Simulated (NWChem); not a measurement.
**One shape, several levels: Si2H3SClF2 (SMILES F[SiH](F)S[SiH2]Cl)**

We compute a comparison of 3 runs (HF/def2-SVP, PBE0/3-21G, PBE0/def2-SVP) of Si2H3SClF2. 

The results are computed with NWChem 7.3.0.

## Step 1: The system as given

The species is Si2H3SClF2 (9 atoms), meant as a singlet with charge 0. As SMILES, `F[SiH](F)S[SiH2]Cl`. The shape is that of a PBE0-D4/def2-TZVP optimisation. This is one conformer, not always the lowest.

Bond lengths: F1–Si2 1.584 Å, Si2–F3 1.584 Å, Si2–S4 2.106 Å, S4–Si5 2.140 Å, Si5–Cl6 2.043 Å, Si2–H7 1.470 Å, Si5–H8 1.476 Å, Si5–H9 1.477 Å. Some angles: F1–Si2–F3 105.8°, F1–Si2–S4 110.8°, F3–Si2–S4 111.2°, Si2–S4–Si5 98.7°, S4–Si5–Cl6 111.5°, F1–Si2–H7 110.0°, F3–Si2–H7 109.0°, S4–Si2–H7 109.9°, S4–Si5–H8 106.0°, S4–Si5–H9 110.1°.

## Step 2: Energy and forces at HF/def2-SVP (run 1)

File test.nw:

```
start test
title "ClF2H3SSi2"
memory 2200 mb
geometry units angstrom noautosym nocenter noautoz
   F    -1.896900   -0.650900   -0.058700
   Si   -0.612600   -1.369600   -0.645400
   F    -0.072800   -2.304500    0.513800
   S     0.839100    0.043100   -1.221500
   Si    0.796000    1.281800    0.523100
   Cl   -0.543300    2.811800    0.322000
   H    -0.985000   -2.201400   -1.798200
   H     2.148100    1.862600    0.642900
   H     0.415900    0.480900    1.705000
end
basis spherical bse
   * library def2-SVP
end
scf
   thresh 1e-08
   maxiter 80
end
task scf gradient
```

The run is started by

```bash
nwchem test.nw > test.out
```

Standard output:

```text
[...]
  functions       =   115
[...]
  wavefunction    = RHF
[...]
         Total SCF energy =  -1635.138395927533
      One-electron energy =  -3361.869201459696
      Two-electron energy =   1177.413296412302
 Nuclear repulsion energy =    549.317509119861
        Time for solution =     13.8s
[...]
                         RHF ENERGY GRADIENTS
    atom               coordinates                        gradient
                 x          y          z           x          y          z
   1 F      -3.584621  -1.230023  -0.110927    0.005738  -0.004602  -0.004348
   2 Si     -1.157646  -2.588169  -1.219629    0.001070   0.009917   0.019087
   3 F      -0.137572  -4.354874   0.970941   -0.002843   0.003923  -0.007409
   4 S       1.585669   0.081447  -2.308300   -0.000271   0.001598   0.002118
   5 Si      1.504222   2.422251   0.988516   -0.009837  -0.002184  -0.008969
   6 Cl     -1.026688   5.313532   0.608492    0.005115  -0.005815   0.000707
   7 H      -1.861380  -4.160043  -3.398105   -0.000920  -0.002787  -0.004097
   8 H       4.059320   3.519804   1.214905    0.003276   0.001585  -0.000435
   9 H       0.785937   0.908769   3.221983   -0.001328  -0.001635   0.003347
[...]
```

Run time: 19 s. Hardware: 1 thread of AMD EPYC 9R45 (Zen 5), shared host; peak memory 0.1 GiB.

## Step 3: Energy and forces at PBE0/3-21G (run 2)

File run.py:

```python
from ase import Atoms
from ase.calculators.nwchem import NWChem

molecule = Atoms(['F', 'Si', 'F', 'S', 'Si', 'Cl', 'H', 'H', 'H'], positions=[
    [-1.896900, -0.650900, -0.058700],
    [-0.612600, -1.369600, -0.645400],
    [-0.072800, -2.304500, 0.513800],
    [0.839100, 0.043100, -1.221500],
    [0.796000, 1.281800, 0.523100],
    [-0.543300, 2.811800, 0.322000],
    [-0.985000, -2.201400, -1.798200],
    [2.148100, 1.862600, 0.642900],
    [0.415900, 0.480900, 1.705000],
])

calc = NWChem(
    label='mol',
    theory='dft',
    memory='2200 mb',
    basis='3-21G',
    basispar='spherical bse',
    dft={'xc': 'pbe0', 'mult': '1', 'grid': 'xfine', 'convergence': 'energy 1e-08', 'iterations': '100', 'mulliken': None},
)
molecule.calc = calc

forces = molecule.get_forces()
e = molecule.get_potential_energy()
print(f"E = {e:.6f} eV")
print("forces (eV/A):")
for s, f in zip(molecule.symbols, forces):
    print(f"{s:2s} {f[0]:10.5f} {f[1]:10.5f} {f[2]:10.5f}")
print("dipole (e A):", molecule.get_dipole_moment().round(4))
```

The run is started by

```bash
export ASE_NWCHEM_COMMAND="nwchem PREFIX.nwi > PREFIX.nwo"
python run.py
```

Standard output:

```text
E = -44353.299371 eV
forces (eV/A):
F    -1.74131    1.19243    1.07364
Si    0.01419   -1.16651   -2.49412
F     0.72459   -1.29810    1.83088
S     0.85062    0.02113   -1.30046
Si    1.50590   -0.38320    1.09616
Cl   -1.46933    1.65939   -0.15056
H     0.07235    0.06932   -0.20528
H     0.15591    0.06094    0.01897
H    -0.11297   -0.15540    0.13077
dipole (e A): [ 0.1911 -0.2738  0.0863]
```

The calculator wrote mol.nwi:

```
title "mol"

permanent_dir mol

scratch_dir mol

start mol

geometry units angstrom nocenter noautosym noautoz
  F  -1.8969000000000000e+00 -6.5090000000000003e-01 -5.8700000000000002e-02
  Si -6.1260000000000003e-01 -1.3695999999999999e+00 -6.4539999999999997e-01
  F  -7.2800000000000004e-02 -2.3045000000000000e+00 5.1380000000000003e-01
  S  8.3909999999999996e-01 4.3099999999999999e-02 -1.2215000000000000e+00
  Si 7.9600000000000004e-01 1.2818000000000001e+00 5.2310000000000001e-01
  Cl -5.4330000000000001e-01 2.8117999999999999e+00 3.2200000000000001e-01
  H  -9.8499999999999999e-01 -2.2014000000000000e+00 -1.7982000000000000e+00
  H  2.1480999999999999e+00 1.8626000000000000e+00 6.4290000000000003e-01
  H  4.1589999999999999e-01 4.8089999999999999e-01 1.7050000000000001e+00
end

memory 2200 mb

basis spherical bse noprint
   * library 3-21G
end

dft
  xc pbe0
  mult 1
  grid xfine
  convergence energy 1e-08
  iterations 100
  mulliken
end

task dft gradient
```

mol.nwo:

```text
Northwest Computational Chemistry Package (NWChem) 7.3.0
             --------------------------------------------------------

           Job information
           ---------------

    nwchem branch   = 7.3.0
    use scalapack   = T
    input           = mol.nwi
    prefix          = mol.
    data base       = mol/mol.db
    status          = startup
    nproc           =        1

           Memory information
           ------------------

    heap     =     72089596 doubles =      550.0 Mbytes
    stack    =     72089601 doubles =      550.0 Mbytes
    global   =    144179200 doubles =     1100.0 Mbytes (distinct from heap & stack)
    total    =    288358397 doubles =     2200.0 Mbytes
    verify   = yes
    hardfail = no

[... 110 lines left out ...]
  convergence criterion.
[... 41 lines left out ...]
          Spatial weights used:  Erf1
[... 31 lines left out ...]
 Total energy =   -1628.147971
[... 63 lines left out ...]
         Total DFT energy =    -1629.953701405728
[... 3 lines left out ...]
 Nuclear repulsion energy =      549.317509119860
[... 619 lines left out ...]
          Convergence on gradient requested:  5.00D-04
[... 28 lines left out ...]
          total energy or number of iterations.
[... 26 lines left out ...]
                         DFT ENERGY GRADIENTS

    atom               coordinates                        gradient
                 x          y          z           x          y          z
   1 F      -3.584621  -1.230023  -0.110927    0.033863  -0.023189  -0.020879
   2 Si     -1.157646  -2.588169  -1.219629   -0.000276   0.022685   0.048503
   3 F      -0.137572  -4.354874   0.970941   -0.014091   0.025244  -0.035605
[... 5 lines of this table left out ...]
   9 H       0.785937   0.908769   3.221983    0.002197   0.003022  -0.002543

                 ----------------------------------------
                 |  Time  |  1-e(secs)   |  2-e(secs)   |
                 ----------------------------------------
                 |  CPU   |       0.00   |       1.06   |
                 ----------------------------------------
                 |  WALL  |       0.00   |       1.06   |
                 ----------------------------------------

 Task  times  cpu:       15.9s     wall:       15.9s
 Total times  cpu:       15.9s     wall:       15.9s
```

Run time: 17 s. Hardware: 1 thread of AMD EPYC 9R45 (Zen 5), shared host; peak memory 0.14 GiB.

## Step 4: Energy and gradient at PBE0/def2-SVP (run 3)

File run.py:

```python
from ase import Atoms
from ase.calculators.nwchem import NWChem

system = Atoms(['F', 'Si', 'F', 'S', 'Si', 'Cl', 'H', 'H', 'H'], positions=[
    [-1.896900, -0.650900, -0.058700],
    [-0.612600, -1.369600, -0.645400],
    [-0.072800, -2.304500, 0.513800],
    [0.839100, 0.043100, -1.221500],
    [0.796000, 1.281800, 0.523100],
    [-0.543300, 2.811800, 0.322000],
    [-0.985000, -2.201400, -1.798200],
    [2.148100, 1.862600, 0.642900],
    [0.415900, 0.480900, 1.705000],
])

calc = NWChem(
    label='work',
    theory='dft',
    memory='2200 mb',
    basis='def2-SVP',
    basispar='spherical bse',
    dft={'xc': 'pbe0', 'mult': '1', 'grid': 'fine', 'convergence': 'energy 1e-08', 'iterations': '100', 'mulliken': None},
)
system.calc = calc

forces = system.get_forces()
print(f"energy = {system.get_potential_energy():.6f} eV")
print("forces (eV/A):")
for s, f in zip(system.symbols, forces):
    print(f"{s:2s} {f[0]:10.5f} {f[1]:10.5f} {f[2]:10.5f}")
print("dipole (e A):", system.get_dipole_moment().round(4))
```

The run is started by

```bash
export ASE_NWCHEM_COMMAND="nwchem PREFIX.nwi > PREFIX.nwo"
python run.py
```

Standard output:

```text
energy = -44565.615182 eV
forces (eV/A):
F    -0.82394    0.52795    0.41354
Si    0.32648   -0.07523   -1.09519
F     0.37908   -0.59531    0.79858
S     0.13272    0.00288   -0.19011
Si    0.09256   -0.00010    0.09503
Cl   -0.21608    0.25238   -0.03564
H    -0.01280   -0.03882   -0.10387
H     0.13889    0.02900    0.00998
H    -0.01692   -0.10274    0.10763
dipole (e A): [ 0.1741 -0.0892 -0.0435]
```

The calculator wrote work.nwi:

```
title "work"

permanent_dir work

scratch_dir work

start work

geometry units angstrom nocenter noautosym noautoz
  F  -1.8969000000000000e+00 -6.5090000000000003e-01 -5.8700000000000002e-02
  Si -6.1260000000000003e-01 -1.3695999999999999e+00 -6.4539999999999997e-01
  F  -7.2800000000000004e-02 -2.3045000000000000e+00 5.1380000000000003e-01
  S  8.3909999999999996e-01 4.3099999999999999e-02 -1.2215000000000000e+00
  Si 7.9600000000000004e-01 1.2818000000000001e+00 5.2310000000000001e-01
  Cl -5.4330000000000001e-01 2.8117999999999999e+00 3.2200000000000001e-01
  H  -9.8499999999999999e-01 -2.2014000000000000e+00 -1.7982000000000000e+00
  H  2.1480999999999999e+00 1.8626000000000000e+00 6.4290000000000003e-01
  H  4.1589999999999999e-01 4.8089999999999999e-01 1.7050000000000001e+00
end

memory 2200 mb

basis spherical bse noprint
   * library def2-SVP
end

dft
  xc pbe0
  mult 1
  grid fine
  convergence energy 1e-08
  iterations 100
  mulliken
end

task dft gradient
```

work.nwo:

```text
Northwest Computational Chemistry Package (NWChem) 7.3.0
             --------------------------------------------------------

           Job information
           ---------------

    nwchem branch   = 7.3.0
    use scalapack   = T
    input           = work.nwi
    prefix          = work.
    data base       = work/work.db
    status          = startup
    nproc           =        1

           Memory information
           ------------------

    heap     =     72089596 doubles =      550.0 Mbytes
    stack    =     72089601 doubles =      550.0 Mbytes
    global   =    144179200 doubles =     1100.0 Mbytes (distinct from heap & stack)
    total    =    288358397 doubles =     2200.0 Mbytes
    verify   = yes
    hardfail = no

[... 110 lines left out ...]
  convergence criterion.
[... 41 lines left out ...]
          Spatial weights used:  Erf1
[... 31 lines left out ...]
 Total energy =   -1635.747321
[... 40 lines left out ...]
         Total DFT energy =    -1637.756163632903
[... 3 lines left out ...]
 Nuclear repulsion energy =      549.317509119860
[... 882 lines left out ...]
          Convergence on gradient requested:  5.00D-04
[... 28 lines left out ...]
          total energy or number of iterations.
[... 26 lines left out ...]
                         DFT ENERGY GRADIENTS

    atom               coordinates                        gradient
                 x          y          z           x          y          z
   1 F      -3.584621  -1.230023  -0.110927    0.016023  -0.010267  -0.008042
   2 Si     -1.157646  -2.588169  -1.219629   -0.006349   0.001463   0.021298
   3 F      -0.137572  -4.354874   0.970941   -0.007372   0.011577  -0.015530
[... 5 lines of this table left out ...]
   9 H       0.785937   0.908769   3.221983    0.000329   0.001998  -0.002093

                 ----------------------------------------
                 |  Time  |  1-e(secs)   |  2-e(secs)   |
                 ----------------------------------------
                 |  CPU   |       0.01   |       3.41   |
                 ----------------------------------------
                 |  WALL  |       0.01   |       3.41   |
                 ----------------------------------------

 Task  times  cpu:       18.1s     wall:       18.1s
 Total times  cpu:       18.1s     wall:       18.1s
```

It took 19 s on 1 thread of AMD EPYC 9R45 (Zen 5), shared host; peak memory 0.13 GiB.

## Step 5: The series

```tsv
run	level	iteration cap	module	energy (Eh)	dipole moment (D)	HOMO energy (eV)	LUMO energy (eV)	wall time
1	HF/def2-SVP	80	scf	-1635.138396	1.19	-11.29	3.72	19 s
2	PBE0/3-21G	100	dft	-1629.953701	1.66	-8.71	-0.56	17 s
3	PBE0/def2-SVP	100	dft	-1637.756164	0.96	-8.39	0.02	19 s
```

## Step 6: Summary of results

```
                       quantity           value
            run 3: total energy  -1637.75616 Eh
           run 3: dipole moment          0.96 D
             run 3: HOMO energy        -8.39 eV
             run 3: LUMO energy         0.02 eV
           run 3: HOMO–LUMO gap         8.41 eV
run 3: largest force on an atom      1.145 eV/Å
```

In words: The dipole moment (its size) runs from 0.96 D (PBE0/def2-SVP) to 1.66 D (PBE0/3-21G). The HOMO–LUMO gap runs from 8.15 eV (PBE0/3-21G) to 15.02 eV (HF/def2-SVP). The two ends differ in method and basis. All runs together took 55 s, the longest 19 s.
